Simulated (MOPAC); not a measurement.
**CH5ClGeO (SMILES [CH3][GeH]([OH])[Cl]): PM7**

What is the energy difference between two shapes of CH5ClGeO at PM7? 

Program for the calculation: MOPAC 23.2.5.

4 further runs of the same task are left out: 1 that didn't finish, 3 set aside as unsound or not needed.

### Step 1. The structure to begin with

CH5ClGeO has 9 atoms, charge 0, and is taken as a singlet. As SMILES, `[CH3][GeH]([OH])[Cl]`. The shape comes from GFN2-xTB, which is rough for such elements, and wasn't checked as a minimum. This is one conformer, not always the lowest.

Bond lengths: C1–Ge2 1.984 Å, Ge2–O3 1.743 Å, Ge2–Cl4 2.118 Å, C1–H5 1.085 Å, C1–H6 1.086 Å, C1–H7 1.088 Å, Ge2–H8 1.507 Å, O3–H9 0.956 Å. Some angles: C1–Ge2–O3 111.6°, C1–Ge2–Cl4 109.5°, O3–Ge2–Cl4 106.8°, C1–Ge2–H8 117.2°, O3–Ge2–H8 100.7°, Cl4–Ge2–H8 110.3°, Ge2–C1–H5 110.9°, Ge2–C1–H6 110.2°, Ge2–C1–H7 109.8°, Ge2–O3–H9 118.9°.

### Step 2. The response to a field at PM7

Contents of run.mop:

```
PM7 1SCF ITRY=80 STATIC CHARGE=0 PL AUX(PRECISION=6) THREADS=1
CH5ClGeO charge 0

C     -0.284440     1.206260    -0.362180
Ge    -0.291670    -0.665630     0.295360
O      1.242600    -1.106660     0.995290
Cl    -0.624300    -1.985080    -1.328320
H     -1.255460     1.480690    -0.760260
H     -0.032920     1.886350     0.445710
H      0.453960     1.315330    -1.153960
H     -1.222720    -0.992640     1.434830
H      2.014960    -1.138620     0.433550
```

Run with:

```console
mopac run.mop
```

run.out:

```text
MOPAC v23.2.5
PM7 CALCULATION RESULTS
[...]
           Empirical Formula: C H5 O Ge Cl  =     9 atoms
      MOLECULAR POINT GROUP   :   C1
[...]
     SCF FIELD WAS ACHIEVED
[...]
          FINAL HEAT OF FORMATION =        -89.44668 KCAL/MOL =    -374.24492 KJ/MOL
          COSMO AREA              =        122.69 SQUARE ANGSTROMS
          COSMO VOLUME            =        112.83 CUBIC ANGSTROMS
          IONIZATION POTENTIAL    =         10.365636 EV
          HOMO LUMO ENERGIES (EV) =        -10.366 -1.448
          NO. OF FILLED LEVELS    =         13
          MOLECULAR WEIGHT        =        141.0929         POINT GROUP:  C1
[...]
              NET ATOMIC CHARGES AND DIPOLE CONTRIBUTIONS
  ATOM NO.   TYPE          CHARGE      No. of ELECS.   s-Pop       p-Pop       d-Pop
    1          C          -0.528895        4.5289     1.05170     3.47720
    2         Ge           0.480969        3.5190     1.13836     2.38067
    3          O          -0.740817        6.7408     1.74973     4.99108
    4         Cl          -0.264817        7.2648     1.99331     5.26656     0.00494
    5          H           0.165315        0.8347     0.83468
    6          H           0.170507        0.8295     0.82949
    7          H           0.171075        0.8289     0.82893
    8          H           0.189256        0.8107     0.81074
    9          H           0.357409        0.6426     0.64259
 DIPOLE           X         Y         Z       TOTAL
 POINT-CHG.    -1.882     2.805     0.612     3.433
 HYBRID         0.804    -0.145    -0.304     0.872
 SUM           -1.078     2.660     0.308     2.887
[...]
          CARTESIAN COORDINATES
    NO.       ATOM         X         Y         Z
     1         C        1.2995    1.5453   -0.4622
     2        Ge        0.3476   -0.0324    0.2734
     3         O        0.9000   -1.5149   -0.4584
     4        Cl       -1.7212    0.1262   -0.1542
     5         H        0.9746    2.4569    0.0277
     6         H        2.3704    1.4358   -0.3222
     7         H        1.0934    1.6361   -1.5268
     8         H        0.5579   -0.3460    1.7327
     9         H        0.7447   -1.6561   -1.3906
 ITERATION   1 PLS= 0.100E+01 0.000E+00 ENERGY     2818.942116 DELTAE 2718.9421162
 ITERATION   2 PLS= 0.115E+01 0.000E+00 ENERGY      -40.413826 DELTAE-2859.3559425
[...]
 * JOB ENDED NORMALLY *
[...]
```

It took 0.14 s on 1 thread of Intel Xeon Platinum 8259CL at 2.50GHz (Skylake/Cascade Lake), shared host.

### Step 3. The distorted shape

Contents of calc.mop:

```
PL ITRY=80 STATIC 1SCF PM7 THREADS=1 AUX(PRECISION=6)
CH5ClGeO

C     -0.321778     1.180596    -0.380039
Ge    -0.244830    -0.753194     0.230279
O      1.269799    -1.093927     1.023304
Cl    -0.680604    -1.900373    -1.370506
H     -1.289589     1.441390    -0.754363
H     -0.004363     1.934484     0.424406
H      0.495015     1.370939    -1.145815
H     -1.258229    -1.012171     1.374883
H      2.034138    -1.183578     0.443456
```

Run with:

```console
mopac calc.mop
```

calc.out:

```text
MOPAC v23.2.5
PM7 CALCULATION RESULTS
[...]
           Empirical Formula: C H5 O Ge Cl  =     9 atoms
      MOLECULAR POINT GROUP   :   C1
[...]
     SCF FIELD WAS ACHIEVED
[...]
          FINAL HEAT OF FORMATION =        -79.41247 KCAL/MOL =    -332.26179 KJ/MOL
          COSMO AREA              =        122.64 SQUARE ANGSTROMS
          COSMO VOLUME            =        112.26 CUBIC ANGSTROMS
          IONIZATION POTENTIAL    =         10.191487 EV
          HOMO LUMO ENERGIES (EV) =        -10.191 -1.384
          NO. OF FILLED LEVELS    =         13
          MOLECULAR WEIGHT        =        141.0929         POINT GROUP:  C1
[...]
              NET ATOMIC CHARGES AND DIPOLE CONTRIBUTIONS
  ATOM NO.   TYPE          CHARGE      No. of ELECS.   s-Pop       p-Pop       d-Pop
    1          C          -0.527197        4.5272     1.06641     3.46078
    2         Ge           0.440485        3.5595     1.10975     2.44977
    3          O          -0.722805        6.7228     1.76240     4.96041
    4         Cl          -0.228988        7.2290     1.99209     5.23182     0.00509
    5          H           0.159384        0.8406     0.84062
    6          H           0.171699        0.8283     0.82830
    7          H           0.168180        0.8318     0.83182
    8          H           0.187332        0.8127     0.81267
    9          H           0.351909        0.6481     0.64809
 DIPOLE           X         Y         Z       TOTAL
 POINT-CHG.    -1.648     2.200     0.238     2.759
 HYBRID         0.869    -0.162    -0.306     0.936
 SUM           -0.779     2.038    -0.069     2.183
[...]
          CARTESIAN COORDINATES
    NO.       ATOM         X         Y         Z
     1         C        1.1004    1.7157   -0.3598
     2        Ge        0.3000   -0.0464    0.2503
     3         O        1.1764   -1.3933   -0.4256
     4        Cl       -1.6728    0.0206   -0.1647
     5         H        0.6570    2.5494    0.1432
     6         H        2.2419    1.7674   -0.2577
     7         H        1.0105    1.8042   -1.4885
     8         H        0.5276   -0.2603    1.7691
     9         H        1.0126   -1.5727   -1.3581
 ITERATION   1 PLS= 0.100E+01 0.000E+00 ENERGY     2789.455801 DELTAE 2689.4558014
 ITERATION   2 PLS= 0.112E+01 0.000E+00 ENERGY      -32.401844 DELTAE-2821.8576458
[...]
 * JOB ENDED NORMALLY *
[...]
```

Run time: 0.16 s. Hardware: 1 thread of Intel Xeon Platinum 8259CL at 2.50GHz (Skylake/Cascade Lake), shared host.

### Step 4. Summary of results

At PM7:

```
                              quantity           value
            first shape: dipole moment          2.89 D
              first shape: HOMO energy       -10.37 eV
              first shape: LUMO energy        -1.45 eV
            first shape: HOMO–LUMO gap         8.92 eV
        first shape: heat of formation  -89.4 kcal/mol
        distorted shape: dipole moment          2.18 D
          distorted shape: HOMO energy       -10.19 eV
          distorted shape: LUMO energy        -1.38 eV
        distorted shape: HOMO–LUMO gap         8.81 eV
    distorted shape: heat of formation  -79.4 kcal/mol
energy change with the atoms displaced        0.435 eV
```

**Reading.** With the atoms displaced the energy rises by 0.44 eV (42.0 kJ/mol). The first shape isn't relaxed at this level, so the change isn't measured from a minimum.
